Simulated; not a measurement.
# ZnPbF: from a guess to a relaxed structure, part 3 of 3

Aim: relax a trial structure of ZnPbF and see where it ends.

DFT PBE, scalar-relativistic, plane waves, PAW. The steps go on from the part before.

**5. Relaxation on the finer mesh**

The end of the coarse run is made exact in the group found at a tolerance of 0.06 Å and reduced to its primitive cell.

File input.yaml:

```yaml
crystal:
  lattice:
    - [3.4692075345, 0.0, 0.0]
    - [0.0, 4.0546548722, 0.0]
    - [0.0, 0.0, 8.8989513599]
  atoms:
    - { symbol: Zn, position: [0.0, 0.5, 0.1373808798] }
    - { symbol: Zn, position: [0.5, 0.0, 0.8626191202] }
    - { symbol: Pb, position: [0.0, 0.0, 0.3710077762] }
    - { symbol: Pb, position: [0.5, 0.5, 0.6289922238] }
    - { symbol: F, position: [0.0, 0.0, 0.9967092022] }
    - { symbol: F, position: [0.5, 0.5, 0.0032907978] }
basis:
  ecutwfc: 420
kpoints:
  mp_grid: { grid: [12, 10, 4] }
hamiltonian:
  xc: pbe
scf:
  occupations: { method: gaussian, width: 0.1 }
output:
  forces: true
  stress: true
  eigenvalues: true
relax:
  adjacent_minimum: "off"
  f_tol: 0.01
  max_steps: 80
  cell: { stress_tol: 0.05 }
```

The run is started by

```bash
> dft run input.yaml --threads 1 --pin off --max-ram 2560MiB --backend cpu --events-out ev --progress --plain --runs-dir out
```

Output:

```text
Warning: RAYON_NUM_THREADS=1 ignored (pool sized by the plan → 1); use --threads N
Engine: dft, aarch64-unknown-linux-gnu
Pseudopotentials: kind: paw
Pseudopotential: Zn, paw, valence charge 12, recommended cutoff 420 eV (normal), Zn.paw
Pseudopotential: Pb, paw, valence charge 14, recommended cutoff 420 eV (normal), Pb.paw
Pseudopotential: F, paw, valence charge 7, recommended cutoff 420 eV (normal), F.paw
Functional definition: PBE
  parameter kappa = 0.804
  parameter beta = 0.06672455060314922
  exchange = pbe_x(kappa = kappa, mu = beta*pi^2/3)
  correlation = pbe_c(beta = beta)
Crystal: 6 atoms, lattice volume = 125.177 Å³
Basis set: ecut = 420 eV, 2431 PW (Γ), exchange–correlation on 48×60×120 points (8 copies of the dense FFT grid, shifted against one another)
Bands: 40, of which v1, the nominal top of the filled ones, is band 33 counted from 1 (32 counted from 0)
Symmetry: 8 space group operations
Space group: Pmmn (ITA 59), of the structure as read, at distance tolerance 5.0e-5 Å
k-points: 126 of 480
Non-local potential: Zn, projectors of the file, l = 0: 2, l = 1: 2, l = 2: 3, l = 3: 1
Non-local potential: Pb, projectors of the file, l = 0: 2, l = 1: 2, l = 2: 2, l = 3: 2
Non-local potential: F, projectors of the file, l = 0: 2, l = 1: 2, l = 2: 1
PAW form: soft (Blöchl's): semilocal exchange-correlation on the pseudo side does not see the compensation charge
PAW one-centre angular grid: Zn, 590 points (default); XC on 64 Gauss nodes
PAW one-centre angular grid: Pb, 590 points (default); XC on 64 Gauss nodes
PAW one-centre angular grid: F, 110 points (default); XC on 64 Gauss nodes
Initial density: superposition of atomic densities (neutral atoms: chi_scale 0, normalization atom), corrected by the library's trained network
Initial wavefunctions: pseudopotential atomic-orbital guess
Functional: x = pbe(κ = 0.804, μ = 0.2195149727645171), c = pbe(β = 0.06672455060314922)
SCF iter   1: F=—  HF=-32067.740428 eV  |F-HF|=—  |Δ(HF+E_count)|=         —  Δρ=2.59e-3  dr2=6.04e-2  ethr=1.77e-3  ⟨swp⟩=8.4  Hψ=21961  notcnv=0  defer=10
preconditioner: auto → LDOS  [metal: Δε(μ)=0.016 eV  Ē_g=13.914 eV  σ=0.100 eV  W_gap=0.09  n_scr=30 (ndim 8)  ℏωp=27.0 eV  f_vac=0.023  D(μ)=2.26/eV (n_scr^D=10)  β→1.0]
SCF iter   2: F=—  HF=-32067.732308 eV  |F-HF|=—  |Δ(HF+E_count)|=   8.12e-3  Δρ=1.80e-3  dr2=3.79e-3  ethr=9.15e-5  ⟨swp⟩=2.4  Hψ=9963  notcnv=0  defer=118
SCF iter   3: F=—  HF=-32067.732119 eV  |F-HF|=—  |Δ(HF+E_count)|=   1.90e-4  Δρ=1.33e-3  dr2=2.85e-3  ethr=5.75e-6  ⟨swp⟩=2.0  Hψ=8950  notcnv=0  defer=118
SCF iter   4: F=—  HF=-32067.731421 eV  |F-HF|=—  |Δ(HF+E_count)|=   6.98e-4  Δρ=2.68e-4  dr2=1.62e-4  ethr=4.31e-6  ⟨swp⟩=2.1  Hψ=7377  notcnv=0  defer=118
SCF iter   5: F=—  HF=-32067.731392 eV  |F-HF|=—  |Δ(HF+E_count)|=   2.90e-5  Δρ=1.48e-4  dr2=2.32e-5  ethr=2.46e-7  ⟨swp⟩=2.0  Hψ=8543  notcnv=0  defer=118
SCF iter   6: F=—  HF=-32067.731429 eV  |F-HF|=—  |Δ(HF+E_count)|=   3.76e-5  Δρ=2.83e-5  dr2=1.12e-6  ethr=3.52e-8  ⟨swp⟩=2.0  Hψ=7192  notcnv=0  defer=118
SCF iter   7: F=—  HF=-32067.731430 eV  |F-HF|=—  |Δ(HF+E_count)|=   8.24e-7  Δρ=1.04e-5  dr2=1.75e-7  ethr=1.70e-9  ⟨swp⟩=2.0  Hψ=7405  notcnv=0  defer=117
SCF iter   8: F=-32067.731430 eV  HF=-32067.731430 eV  |F-HF|=8.95e-10  |Δ(HF+E_count)|=   6.08e-8  Δρ=4.05e-6  dr2=1.82e-8  ethr=1.52e-10  ⟨swp⟩=9.9  Hψ=22916  notcnv=0
SCF 1 converged in 8 iterations: F = -32067.731430 eV  dr2 = 1.82e-8
relax step   1: F+E_penalty+E_count = -32067.73143003 eV  Δ(F+E_penalty+E_count) = +0.000e0 eV  max|allowed force component| = 2.286e-1 eV/Å  Δτ_max = 0.0000 Å  P = -0.297 GPa  Ω = 125.177 Å³  (8 SCF iters, dr2 threshold 1.00e-7 eV, accepted)
Crystal: 6 atoms, lattice volume = 123.485 Å³
Basis set: ecut = 420 eV, 2419 PW (Γ), exchange–correlation on 48×60×120 points (8 copies of the dense FFT grid, shifted against one another)
Initial density: handed on by an earlier stage of this run
Initial wavefunctions: those handed on with the density
iter 1 solved again at ethr=1.39e-4 eV; its pass at ethr=3.10e-3 eV (dr2=9.17e-2 eV) is discarded
SCF iter   1: F=—  HF=-32067.780828 eV  |F-HF|=—  |Δ(HF+E_count)|=         —  Δρ=4.86e-3  dr2=9.19e-2  ethr=1.39e-4  ⟨swp⟩=1.1  Hψ=27333  notcnv=0
preconditioner: auto → LDOS  [metal: Δε(μ)=0.021 eV  Ē_g=13.897 eV  σ=0.100 eV  W_gap=0.12  n_scr=30 (ndim 8)  ℏωp=27.1 eV  f_vac=0.026  D(μ)=1.45/eV (n_scr^D=4)  β→1.0]
SCF iter   2: F=—  HF=-32067.769061 eV  |F-HF|=—  |Δ(HF+E_count)|=   1.18e-2  Δρ=3.15e-3  dr2=2.49e-2  ethr=1.39e-4  ⟨swp⟩=2.4  Hψ=9944  notcnv=0  defer=1
SCF iter   3: F=—  HF=-32067.763014 eV  |F-HF|=—  |Δ(HF+E_count)|=   6.05e-3  Δρ=8.09e-4  dr2=1.93e-3  ethr=3.77e-5  ⟨swp⟩=2.0  Hψ=9976  notcnv=0  defer=9
SCF iter   4: F=—  HF=-32067.762583 eV  |F-HF|=—  |Δ(HF+E_count)|=   4.31e-4  Δρ=1.46e-4  dr2=6.02e-5  ethr=2.92e-6  ⟨swp⟩=2.0  Hψ=8691  notcnv=0  defer=9
SCF iter   5: F=—  HF=-32067.762506 eV  |F-HF|=—  |Δ(HF+E_count)|=   7.71e-5  Δρ=9.20e-5  dr2=6.09e-6  ethr=9.12e-8  ⟨swp⟩=2.0  Hψ=7222  notcnv=0  defer=9
SCF iter   6: F=—  HF=-32067.762503 eV  |F-HF|=—  |Δ(HF+E_count)|=   3.05e-6  Δρ=2.46e-5  dr2=6.15e-7  ethr=9.23e-9  ⟨swp⟩=2.0  Hψ=7265  notcnv=0  defer=9
SCF iter   7: F=-32067.762503 eV  HF=-32067.762503 eV  |F-HF|=2.00e-9  |Δ(HF+E_count)|=   1.26e-7  Δρ=8.29e-6  dr2=5.71e-8  ethr=9.09e-10  ⟨swp⟩=9.2  Hψ=23634  notcnv=0
SCF 2 converged in 7 iterations: F = -32067.762503 eV  dr2 = 5.71e-8
relax step   2: F+E_penalty+E_count = -32067.76250267 eV  Δ(F+E_penalty+E_count) = -3.107e-2 eV  max|allowed force component| = 1.103e-1 eV/Å  Δτ_max = 0.0683 Å  P = +0.158 GPa  Ω = 123.485 Å³  energy of the carried Pulay correction = +2.548e-3 eV  (7 SCF iters, dr2 threshold 6.00e-7 eV, accepted)
Crystal: 6 atoms, lattice volume = 123.934 Å³
Basis set: ecut = 420 eV, 2433 PW (Γ), exchange–correlation on 48×60×120 points (8 copies of the dense FFT grid, shifted against one another)
iter 1 solved again at ethr=1.80e-5 eV; its pass at ethr=3.10e-3 eV (dr2=1.19e-2 eV) is discarded
SCF iter   1: F=—  HF=-32067.780777 eV  |F-HF|=—  |Δ(HF+E_count)|=         —  Δρ=3.40e-3  dr2=1.20e-2  ethr=1.80e-5  ⟨swp⟩=2.0  Hψ=27112  notcnv=0
preconditioner: auto → LDOS  [metal: Δε(μ)=0.009 eV  Ē_g=13.952 eV  σ=0.100 eV  W_gap=0.05  n_scr=30 (ndim 8)  ℏωp=27.1 eV  f_vac=0.027  D(μ)=1.41/eV (n_scr^D=4)  β→1.0]
SCF iter   2: F=—  HF=-32067.778447 eV  |F-HF|=—  |Δ(HF+E_count)|=   2.33e-3  Δρ=1.79e-3  dr2=3.89e-3  ethr=1.80e-5  ⟨swp⟩=2.1  Hψ=9126  notcnv=0
SCF iter   3: F=—  HF=-32067.777158 eV  |F-HF|=—  |Δ(HF+E_count)|=   1.29e-3  Δρ=7.55e-4  dr2=5.00e-4  ethr=5.90e-6  ⟨swp⟩=2.0  Hψ=7563  notcnv=0
SCF iter   4: F=—  HF=-32067.776795 eV  |F-HF|=—  |Δ(HF+E_count)|=   3.62e-4  Δρ=1.28e-4  dr2=1.36e-5  ethr=7.58e-7  ⟨swp⟩=2.0  Hψ=8184  notcnv=0
SCF iter   5: F=—  HF=-32067.776796 eV  |F-HF|=—  |Δ(HF+E_count)|=   1.13e-6  Δρ=4.93e-5  dr2=2.30e-6  ethr=2.06e-8  ⟨swp⟩=2.0  Hψ=8991  notcnv=0
SCF iter   6: F=-32067.776796 eV  HF=-32067.776796 eV  |F-HF|=5.20e-8  |Δ(HF+E_count)|=   7.04e-8  Δρ=1.07e-5  dr2=1.32e-7  ethr=9.09e-10  ⟨swp⟩=8.9  Hψ=26259  notcnv=0
SCF 3 converged in 6 iterations: F = -32067.776796 eV  dr2 = 1.32e-7
relax step   3: F+E_penalty+E_count = -32067.77679643 eV  Δ(F+E_penalty+E_count) = -1.429e-2 eV  max|allowed force component| = 8.169e-2 eV/Å  Δτ_max = 0.0179 Å  P = +0.189 GPa  Ω = 123.934 Å³  energy of the carried Pulay correction = +1.868e-3 eV  (6 SCF iters, dr2 threshold 6.00e-7 eV, accepted)
[... from here on, the SCF cycles and remarks between the steps are left out ...]
relax step   4: F+E_penalty+E_count = -32067.78503137 eV  Δ(F+E_penalty+E_count) = -8.235e-3 eV  max|allowed force component| = 2.278e-2 eV/Å  Δτ_max = 0.0297 Å  P = -0.172 GPa  Ω = 125.536 Å³  energy of the carried Pulay correction = -5.372e-4 eV  (7 SCF iters, dr2 threshold 6.00e-7 eV, accepted)
relax step   5: F+E_penalty+E_count = -32067.78653048 eV  Δ(F+E_penalty+E_count) = -1.499e-3 eV  max|allowed force component| = 5.161e-2 eV/Å  Δτ_max = 0.0128 Å  P = +0.122 GPa  Ω = 124.917 Å³  energy of the carried Pulay correction = +3.892e-4 eV  (6 SCF iters, dr2 threshold 2.15e-7 eV, accepted)
relax step   6: F+E_penalty+E_count = -32067.78669695 eV  Δ(F+E_penalty+E_count) = -1.665e-4 eV  max|allowed force component| = 1.090e-2 eV/Å  Δτ_max = 0.0153 Å  P = -0.013 GPa  Ω = 125.071 Å³  energy of the carried Pulay correction = +1.577e-4 eV  (6 SCF iters, dr2 threshold 1.66e-7 eV, accepted)
relax step   7: F+E_penalty+E_count = -32067.78685857 eV  Δ(F+E_penalty+E_count) = -1.616e-4 eV  max|allowed force component| = 2.300e-3 eV/Å  Δτ_max = 0.0056 Å  P = +0.005 GPa  Ω = 125.017 Å³  energy of the carried Pulay correction = +2.383e-4 eV  (7 SCF iters, dr2 threshold 7.43e-9 eV, accepted)
relax step   8: F+E_penalty+E_count = -32067.79190229 eV  Δ(F+E_penalty+E_count) = -5.044e-3 eV  max|allowed force component| = 4.894e-3 eV/Å  Δτ_max = 0.0000 Å  P = +0.064 GPa  Ω = 125.017 Å³  stress off target by 1.50e-1 GPa  SCF on the basis re-selected at this cell (its energy is not comparable with the rows above)  (7 SCF iters)
relax step   9: F+E_penalty+E_count = -32067.79222381 eV  Δ(F+E_penalty+E_count) = -3.215e-4 eV  max|allowed force component| = 5.146e-3 eV/Å  Δτ_max = 0.0044 Å  P = +0.032 GPa  Ω = 125.262 Å³  energy of the carried Pulay correction = -3.715e-4 eV  (7 SCF iters, dr2 threshold 5.64e-8 eV, accepted)
relax step  10: F+E_penalty+E_count = -32067.79269781 eV  Δ(F+E_penalty+E_count) = -4.740e-4 eV  max|allowed force component| = 5.132e-3 eV/Å  Δτ_max = 0.0000 Å  P = +0.037 GPa  Ω = 125.262 Å³  stress off target by 6.33e-2 GPa  SCF on the basis re-selected at this cell (its energy is not comparable with the rows above)  (6 SCF iters)
relax step  11: F+E_penalty+E_count = -32067.79249011 eV  Δ(F+E_penalty+E_count) = +2.077e-4 eV  max|allowed force component| = 6.243e-4 eV/Å  Δτ_max = 0.0027 Å  P = -0.009 GPa  Ω = 125.470 Å³  energy of the carried Pulay correction = -3.146e-4 eV  (7 SCF iters, dr2 threshold 1.00e-8 eV, accepted)
iter 1 solved again at ethr=1.86e-7 eV; its pass at ethr=3.10e-3 eV (dr2=1.23e-4 eV) is discarded
SCF iter   1: F=—  HF=-32067.792552 eV  |F-HF|=—  |Δ(HF+E_count)|=         —  Δρ=6.45e-5  dr2=1.55e-7  ethr=1.86e-7  ⟨swp⟩=3.0  Hψ=35427  notcnv=0
preconditioner: auto → LDOS  [metal: Δε(μ)=0.018 eV  Ē_g=13.904 eV  σ=0.100 eV  W_gap=0.10  n_scr=30 (ndim 8)  ℏωp=26.9 eV  f_vac=0.027  D(μ)=1.99/eV (n_scr^D=6)  β→1.0]
SCF iter   2: F=—  HF=-32067.792812 eV  |F-HF|=—  |Δ(HF+E_count)|=   2.61e-4  Δρ=8.00e-6  dr2=4.26e-8  ethr=2.35e-10  ⟨swp⟩=2.0  Hψ=9227  notcnv=0
SCF iter   3: F=—  HF=-32067.792812 eV  |F-HF|=—  |Δ(HF+E_count)|=   2.40e-8  Δρ=5.48e-6  dr2=2.25e-8  ethr=6.45e-11  ⟨swp⟩=2.0  Hψ=9192  notcnv=0
SCF iter   4: F=—  HF=-32067.792812 eV  |F-HF|=—  |Δ(HF+E_count)|=   1.07e-8  Δρ=2.25e-6  dr2=3.46e-9  ethr=3.41e-11  ⟨swp⟩=2.0  Hψ=7113  notcnv=0
SCF iter   5: F=—  HF=-32067.792812 eV  |F-HF|=—  |Δ(HF+E_count)|=  5.68e-10  Δρ=5.62e-7  dr2=2.50e-10  ethr=5.24e-12  ⟨swp⟩=2.0  Hψ=8820  notcnv=0
SCF iter   6: F=-32067.792812 eV  HF=-32067.792812 eV  |F-HF|=0.00e0  |Δ(HF+E_count)|=  1.82e-11  Δρ=1.29e-7  dr2=2.07e-11  ethr=1.00e-12  ⟨swp⟩=5.7  Hψ=19331  notcnv=0
SCF 12 converged in 6 iterations: F = -32067.792812 eV  dr2 = 2.07e-11
relax step  12: F+E_penalty+E_count = -32067.79281230 eV  Δ(F+E_penalty+E_count) = -3.222e-4 eV  max|allowed force component| = 7.662e-4 eV/Å  Δτ_max = 0.0000 Å  P = -0.007 GPa  Ω = 125.470 Å³  stress off target by 1.86e-2 GPa  SCF on the basis re-selected at this cell (its energy is not comparable with the rows above)  (6 SCF iters)
basis re-selected at this cell: Δ(F+E_penalty+E_count) = -3.222e-4 eV, ΔP = +0.002 GPa vs the last step (what re-selecting the basis moved, of the pressure what is left beyond the Pulay correction that the steps carried, after the strain that the cell walked since its last selection, with what the two solves' SCF thresholds leave and, on support functions, any second-order correction that the steps lacked; it is no measure of the basis error at this ecutwfc). This SCF's stress stands 1.86e-2 GPa from its target on what of the cell is left free (relax.cell.stress_tol is 5.00e-2 GPa) and its largest allowed force component is 7.66e-4 eV/Å (relax.f_tol is 1.00e-2 eV/Å): within both
SCF converged after 6 iterations
Free energy (F): -32067.792812 eV
Harris-Foulkes:  -32067.792812 eV  (|F-HF|=0.00e0)
Internal energy: -32067.782853 eV  (E = F + TS)
E sigma→0 (E₀):  -32067.787833 eV
Entropy (-TS):   -0.009959 eV (-1.660 meV/atom)
Fermi energy:    8.153811 eV
--- Per-component energies (eV) ---
  E_band       = -150.883633
  E_kinetic    = 1249.677275
  E_local      = -7693.000972  (includes V_loc(G=0)·N_el)
  E_nonlocal   = 2080.600268
  E_hartree    = 3193.563825
  E_xc         = -871.077602
  E_vxc        = -567.590008  (∫ρ·V_xc dr)
  E_paw        = -24874.891039  (= ΣΔE_a)
  E_vpaw       = -1607.701251  (= ΣTr[D̂ρ^β])
  E_aug_tail   = 0.003484  (compensation charges beyond the density's cutoff)
  E_ewald      = -5152.658093
  E_smearing   = -0.009959  (= −TS)
  E_closure    = -0.000000  (closes the sum)
  Σ components = -32067.792812   (vs F -32067.792812, Δ=0.00e0)
--- Forces (eV/Å), atoms counted from 1 ---
  atom   1  Zn    -0.00000000     0.00000000    -0.00076619
  atom   2  Zn     0.00000000    -0.00000000     0.00076619
  atom   3  Pb     0.00000000    -0.00000000     0.00004449
  atom   4  Pb    -0.00000000     0.00000000    -0.00004449
  atom   5  F      0.00000000     0.00000000    -0.00054004
  atom   6  F      0.00000000     0.00000000     0.00054004
  max |Σ_I F_I| component: 1.08e-19 eV/Å
--- Stress (GPa, compression-positive) ---
       -0.006884       0.000000       0.000000
        0.000000      -0.018608       0.000000
        0.000000       0.000000       0.003760
  P = ⅓ Tr σ = -0.0072 GPa (-0.072 kbar)
--- Band table (eV; the first three rows and the last of 126) ---
  k-point 0: bands = ["-16.6383", "-15.7711", "-8.9195", "-8.8287", "-8.8205", "-8.8169", "-8.7723", "-8.7279", "-8.7015", "-8.6381", "-8.6339", "-8.6211", "-2.4884", "-0.6440", "0.0488", "0.2218", "0.5113", "0.5674", "0.9591", "1.2128", "1.3269", "1.3374", "1.3826", "1.3841", "2.2697", "2.4394", "2.7635", "3.6295", "3.6436", "3.6631", "4.5125", "8.1983", "9.6401", "9.9356", "10.9205", "11.7726", "12.7288", "13.1755", "13.8342", "14.0712"]
  k-point 1: bands = ["-16.6383", "-15.7711", "-8.9194", "-8.8286", "-8.8205", "-8.8169", "-8.7723", "-8.7279", "-8.7017", "-8.6381", "-8.6339", "-8.6211", "-2.5076", "-0.5178", "0.0487", "0.2223", "0.4260", "0.5678", "0.9589", "1.2111", "1.3302", "1.3375", "1.3783", "1.3841", "2.0577", "2.4419", "2.7642", "3.6435", "3.6479", "3.6628", "5.0001", "7.4318", "9.6040", "10.6250", "10.8977", "11.8877", "12.3565", "13.2620", "14.1099", "14.3009"]
  k-point 2: bands = ["-16.6383", "-15.7711", "-8.9194", "-8.8284", "-8.8206", "-8.8169", "-8.7723", "-8.7279", "-8.7019", "-8.6381", "-8.6339", "-8.6211", "-2.5258", "-0.3521", "0.0489", "0.2226", "0.2961", "0.5679", "0.9587", "1.2094", "1.3356", "1.3375", "1.3713", "1.3841", "1.8910", "2.4445", "2.7649", "3.6434", "3.6562", "3.6624", "5.8006", "6.4868", "9.5699", "10.8759", "11.5235", "11.6616", "12.0096", "13.3534", "14.4212", "14.6189"]
  k-point 125: bands = ["-16.1583", "-16.1583", "-8.8842", "-8.8842", "-8.8271", "-8.8271", "-8.6554", "-8.6554", "-8.6481", "-8.6481", "-8.6102", "-8.6102", "-0.1586", "-0.1586", "0.6761", "0.6761", "1.1088", "1.1088", "1.1508", "1.1508", "1.3574", "1.3574", "1.6016", "1.6016", "1.6089", "1.6089", "2.4594", "2.4594", "3.9431", "3.9431", "5.4790", "5.4790", "7.6413", "7.6413", "8.6889", "8.6889", "11.1928", "11.1928", "11.9656", "11.9656"]
--- Relaxed structure (9 steps of the walk, 9 accepted, 3 SCFs on fresh bases) ---
  F+E_penalty+E_count = -32067.79281230 eV   max|allowed force component| = 7.662e-4 eV/Å   (the final SCF, on the basis selected at the relaxed cell)
  cell:  # Å, volume = 125.4704 Å³
    - [3.586433191503061, -6.94544016802836e-33, 6.411175539718487e-33]
    - [-8.117520366485811e-33, 3.8087067554334295, -6.4061440478525785e-18]
    - [1.6445467364049806e-32, -1.4059880824189918e-17, 9.185465546165554]
  atoms:
    - { symbol: Zn, position: [2.775749108743957e-35, 0.5, 0.1326846824207129] }
    - { symbol: Zn, position: [0.49999999999999994, 5.721521253605333e-19, 0.8673153175792868] }
    - { symbol: Pb, position: [-2.775749108743931e-35, 5.783505141836134e-19, 0.3757548496593652] }
    - { symbol: Pb, position: [0.49999999999999994, 0.5, 0.6242451503406345] }
    - { symbol: F, position: [-2.775749108743897e-35, -4.970215529548706e-19, 0.9926296729787025] }
    - { symbol: F, position: [0.49999999999999994, 0.5, 0.007370327021297629] }
```

Wall time 14 min (1 thread of Arm Neoverse N1, shared host); peak memory 0.71 GiB.

Step by step:

```
step  energy from step 1 (eV/cell)  largest force component (eV/Å)  pressure (GPa)  volume (Å³)
   1                        0.0000                          0.2286           -0.30       125.18
   2                       -0.0311                          0.1103            0.16       123.48
   3                       -0.0454                          0.0817            0.19       123.93
   4                       -0.0536                          0.0228           -0.17       125.54
   5                       -0.0551                          0.0516            0.12       124.92
   6                       -0.0553                          0.0109           -0.01       125.07
   7                       -0.0554                          0.0023            0.00       125.02
   8                       -0.0605                          0.0049            0.06       125.02
   9                       -0.0608                          0.0051            0.03       125.26
  10                       -0.0613                          0.0051            0.04       125.26
  11                       -0.0611                          0.0006           -0.01       125.47
  12                       -0.0614                          0.0008           -0.01       125.47
```

Step 1 is the start. Steps 8, 10, 12 each repeat the geometry before them on a plane-wave basis chosen anew, so the energy can jump there without any move.

|  | before | after | change |
| --- | --- | --- | --- |
| a (Å) | 3.469 | 3.586 | +3.4 % |
| b (Å) | 4.055 | 3.809 | -6.1 % |
| c (Å) | 8.899 | 9.185 | +3.2 % |
| volume (Å³/atom) | 20.86 | 20.91 | +0.2 % |
| shortest distance (Å) | 2.105 | 2.131 | +1.2 % |
| space group (0.01 Å) | Pmmn | Pmmn | same |

The run keeps the 8 symmetry operations of the start, so it could not have lowered the symmetry.

**6. What came out**

The summary covers parts 1 to 3. Changes of volume or cell count from the first structure of part 1.

| quantity | value |
| --- | --- |
| symmetry at the end (tolerance 0.05 Å) | space group Pmmn (No. 59) |
| conventional cell | a = 3.586 Å, b = 3.809 Å, c = 9.185 Å, α = 90.00°, β = 90.00°, γ = 90.00° |
| volume | 20.91 Å³/atom |
| energy over the elements (uncorrected; H, N, O, F and Cl as molecules) | -0.95 eV/atom |
| gap on the mesh | none (metal) |

In words: The space group Pmmn (No. 59) is kept, and the volume per atom grows by 14.8 % from the first guess. A negative formation energy is needed for stability but isn't enough; other structures and compounds were not set against it here. No finished test with a distortion of lower symmetry is shown, so the end may be a saddle point. Spin-orbit coupling is left out for Pb.
